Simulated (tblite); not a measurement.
# GFN2-xTB run of CH2CuNO (SMILES [NH2][Cu]<-[C-]#[O+])

Aim: the vertical singlet–triplet gap of CH2CuNO at GFN2-xTB, from 2 runs. 

The results are computed with tblite 0.8.0.

29 further runs of the same task are left out: 29 set aside as unsound or not needed.

**1. The system as given**

The species is CH2CuNO (6 atoms), meant as a singlet with charge 0. SMILES: `[NH2][Cu]<-[C-]#[O+]`. The shape comes from GFN2-xTB, which is rough for such elements, and wasn't checked as a minimum. This is one conformer, not always the lowest.

Bond lengths: Cu1–C2 1.736 Å, C2–O3 1.145 Å, Cu1–N4 1.745 Å, N4–H5 1.011 Å, N4–H6 1.011 Å. Angles: Cu1–C2–O3 179.9°, C2–Cu1–N4 179.9°, Cu1–N4–H5 126.1°, Cu1–N4–H6 126.2°, H5–N4–H6 107.8°.

**2. Energy and gradient at GFN2-xTB**

The input, geom.xyz:

```xyz
6
Cu(CO)(NH2)
Cu     0.001000     0.002210     0.301580
C      0.007150     0.003870     2.037920
O      0.008960     0.003470     3.182660
N     -0.004050    -0.001390    -1.443420
H      0.548940    -0.603040    -2.039010
H     -0.562010     0.594880    -2.039720
```

The input, xtb_job.py:

```python
# GFN2-xTB energy and gradient
import json
import numpy as np
from tblite.interface import Calculator
from tblite.interface import symbols_to_numbers

symbols = list(map(str, np.loadtxt("geom.xyz", skiprows=2, usecols=0, dtype=str, ndmin=1)))
numbers = np.array(symbols_to_numbers(symbols))
positions = np.loadtxt("geom.xyz", skiprows=2, usecols=(1, 2, 3), ndmin=2) / 0.5291772

calculator = Calculator("GFN2-xTB", numbers, positions, charge=0, uhf=0)
calculator.set("accuracy", 0.1)
calculator.add("spin-polarization", 1.0)
result = calculator.singlepoint()

print(f"total energy: {result.get('energy') * 627.5095:.8f} kcal/mol")
eps = np.atleast_2d(result.get("orbital-energies")) * 27.211386
occ = np.atleast_2d(result.get("orbital-occupations"))
filled = occ.sum(axis=0) if eps.shape[0] == 1 else occ[0]
homo = np.nonzero(filled > 0.5)[0].max()
print(f"HOMO {eps[0, homo]:.4f} eV")
if homo + 1 < eps.shape[1]:
    print(f"LUMO {eps[0, homo + 1]:.4f} eV, gap {eps[0, homo + 1] - eps[0, homo]:.4f} eV")
mu = result.get("dipole") * 2.541746
print(f"Dipole moment: {np.linalg.norm(mu):.4f} D, components " + " ".join(f"{c:.4f}" for c in mu))
q = result.get("charges")
g = result.get("gradient")
print("atom     charge      dE/dx        dE/dy        dE/dz   (Eh/bohr)")
for i, s in enumerate(symbols):
    print(f"{s:<2}{i + 1:<3} {q[i]:9.4f} {g[i, 0]:12.7f} {g[i, 1]:12.7f} {g[i, 2]:12.7f}")
print(f"gradient norm {np.linalg.norm(g):.6f} Eh/bohr")
out = {k: np.asarray(result.get(k)).tolist() for k in ("energy", "gradient", "charges", "dipole", "orbital-energies", "orbital-occupations")}
out.update(symbols=symbols, positions=(positions * 0.529177210903).tolist())
json.dump(out, open("results.json", "w"))
```

Run with:

```sh
$ python xtb_job.py
```

Log:

```text
------------------------------------------------------------
  cycle        total energy    energy error   density error
------------------------------------------------------------
      1     -13.77792880572  -1.3899469E+01   2.2648572E-01
      2     -13.88624125763  -1.0831245E-01   1.2661740E-01
      3     -13.90987478728  -2.3633530E-02   1.1777410E-01
      4     -13.97989571702  -7.0020930E-02   7.3843635E-02
      5     -13.96408735957   1.5808357E-02   4.2326617E-02
      6     -13.98130137928  -1.7214020E-02   2.2753955E-02
      7     -13.97561809516   5.6832841E-03   2.6118621E-02
      8     -13.98288430301  -7.2662079E-03   2.2763963E-03
      9     -13.98265503492   2.2926809E-04   4.3062591E-03
     10     -13.98294225272  -2.8721781E-04   4.8567244E-04
     11     -13.98294042884   1.8238842E-06   5.3048134E-04
     12     -13.98294367922  -3.2503872E-06   1.4026057E-04
     13     -13.98294368963  -1.0404344E-08   1.1268939E-04
     14     -13.98294384587  -1.5624406E-07   8.2840258E-06
     15     -13.98294384592  -4.2637893E-11   7.3626929E-06
     16     -13.98294384666  -7.4702555E-10   7.3667986E-07
------------------------------------------------------------

 total:                                   0.010 sec
total energy: -8774.43010175 kcal/mol
HOMO -9.8905 eV
LUMO -8.2028 eV, gap 1.6877 eV
Dipole moment: 0.4773 D, components -0.0027 -0.0021 -0.4773
atom     charge      dE/dx        dE/dy        dE/dz   (Eh/bohr)
Cu1      0.0117   -0.0000662   -0.0000324   -0.0001007
C 2      0.1843    0.0000971    0.0000391    0.0004286
O 3     -0.0923   -0.0000458   -0.0000267   -0.0003848
N 4     -0.3797    0.0000214    0.0000671    0.0001365
H 5      0.1380   -0.0000171   -0.0000085   -0.0000265
H 6      0.1380    0.0000107   -0.0000386   -0.0000532
gradient norm 0.000625 Eh/bohr
```

Wall time 0.24 s (1 thread of Intel Xeon at 2.70GHz, shared host).

**3. The triplet at the same level**

The input, xtb_job.py:

```python
import json
import numpy as np
from ase import Atoms
from ase.units import Bohr
from tblite.ase import TBLite
from ase.units import Hartree
from ase.units import Debye

system = Atoms(["Cu", "C", "O", "N", "H", "H"], positions=Bohr * np.array([
    [0.001890, 0.004176, 0.569904],
    [0.013512, 0.007313, 3.851111],
    [0.016932, 0.006557, 6.014356],
    [-0.007653, -0.002627, -2.727668],
    [1.037346, -1.139580, -3.853170],
    [-1.062045, 1.124160, -3.854512],
]))
start = system.get_positions()

system.calc = TBLite(
    method="GFN2-xTB",
    multiplicity=3,
    accuracy=0.1,
    spin_polarization=1.0,
)
print(f"Potential energy: {system.get_potential_energy() / Hartree:.6f} Eh")
print(f"Dipole: {np.linalg.norm(system.get_dipole_moment()) / Debye:.4f} D")
for a, q in zip(system, system.get_charges()):
    print(f"{a.symbol}{a.index + 1} {q:+.4f}")
print("Forces (eV/angstrom):")
for a, F in zip(system, system.get_forces()):
    print(f"{a.symbol:<2} {F[0]:11.6f} {F[1]:11.6f} {F[2]:11.6f}")
json.dump(dict(energy=system.get_potential_energy(), forces=system.get_forces().tolist(), dipole=system.get_dipole_moment().tolist(), charges=system.get_charges().tolist(),
               symbols=system.get_chemical_symbols(), start=start.tolist(), final=system.positions.tolist()), open("results.json", "w"))
```

Run with:

```sh
$ python xtb_job.py
```

Log:

```text
------------------------------------------------------------
  cycle        total energy    energy error   density error
------------------------------------------------------------
      1     -13.61149370390  -1.3733034E+01   2.6536058E-01
      2     -13.80116490416  -1.8967120E-01   1.8792265E-01
      3     -13.83281701504  -3.1652111E-02   1.4637813E-01
      4     -13.84170735317  -8.8903381E-03   1.0666705E-01
      5     -13.84466791607  -2.9605629E-03   1.6004510E-01
      6     -13.84459297171   7.4944365E-05   1.6027257E-01
      7     -13.84303013270   1.5628390E-03   1.5674368E-01
      8     -13.84296370741   6.6425283E-05   1.5993229E-01
      9     -13.84558456842  -2.6208610E-03   1.1510572E-01
     10     -13.85121646933  -5.6319009E-03   1.0582883E-01
     11     -13.86083899648  -9.6225271E-03   9.5974143E-02
     12     -13.87453216497  -1.3693168E-02   6.4223627E-02
     13     -13.88231826222  -7.7860972E-03   2.1888444E-02
     14     -13.87533915268   6.9791095E-03   6.5044777E-02
     15     -13.88414702200  -8.8078693E-03   1.9610755E-02
     16     -13.88295837207   1.1886499E-03   2.0804639E-02
     17     -13.88381727539  -8.5890332E-04   1.3434157E-02
     18     -13.88353026656   2.8700884E-04   1.4975751E-02
     19     -13.88351595556   1.4311003E-05   1.5257364E-02
     20     -13.88417245537  -6.5649981E-04   9.9156133E-03
     21     -13.88416147739   1.0977979E-05   7.5230195E-03
     22     -13.88414557119   1.5906205E-05   6.5555753E-03
     23     -13.88414226430   3.3068872E-06   4.7989268E-03
     24     -13.88413605570   6.2085995E-06   2.9089444E-03
     25     -13.88413025636   5.7993435E-06   1.1080117E-03
     26     -13.88413265600  -2.3996487E-06   5.6870978E-04
     27     -13.88413304073  -3.8472537E-07   3.8833530E-04
     28     -13.88413314388  -1.0315118E-07   1.7893501E-04
     29     -13.88413321097  -6.7085027E-08   3.5911790E-05
     30     -13.88413321122  -2.5508307E-10   4.6031244E-05
     31     -13.88413321338  -2.1616096E-09   6.9285126E-06
     32     -13.88413321338   1.4139800E-12   3.6616033E-06
     33     -13.88413321337   9.7077901E-12   3.2561643E-06
     34     -13.88413321340  -2.3911539E-11   1.0380119E-06
------------------------------------------------------------

 total:                                   0.012 sec
Potential energy: -13.884133 Eh
Dipole: 4.5379 D
Cu1 +0.0799
C2 +0.0872
O3 -0.2065
N4 -0.3143
H5 +0.1769
H6 +0.1769
Forces (eV/angstrom):
Cu   -0.006365   -0.005059   -0.837995
C    -0.003390    0.005791   -4.017410
O     0.010295   -0.001590    5.815356
N     0.002267    0.001856   -0.883203
H     0.128606   -0.140689   -0.038499
H    -0.131412    0.139691   -0.038249
```

Wall time 0.23 s (1 thread of Intel Xeon at 2.70GHz, shared host).

**4. Outcome**

At GFN2-xTB:

```
                                        quantity         value
                           singlet: total energy  -13.98294 Eh
                          singlet: dipole moment        0.48 D
                            singlet: HOMO energy      -9.89 eV
                            singlet: LUMO energy      -8.20 eV
                          singlet: HOMO–LUMO gap       1.69 eV
               singlet: largest force on an atom    0.023 eV/Å
                           triplet: total energy  -13.88413 Eh
                          triplet: dipole moment        4.54 D
               triplet: largest force on an atom    5.815 eV/Å
vertical energy of the triplet above the singlet      2.689 eV
```

What this shows: At this shape the triplet lies 2.69 eV (62 kcal/mol) above the singlet. Mulliken charges (singlet) run from -0.38 on N4 to +0.18 on C2. Mulliken charges (triplet) run from -0.31 on N4 to +0.18 on H6.
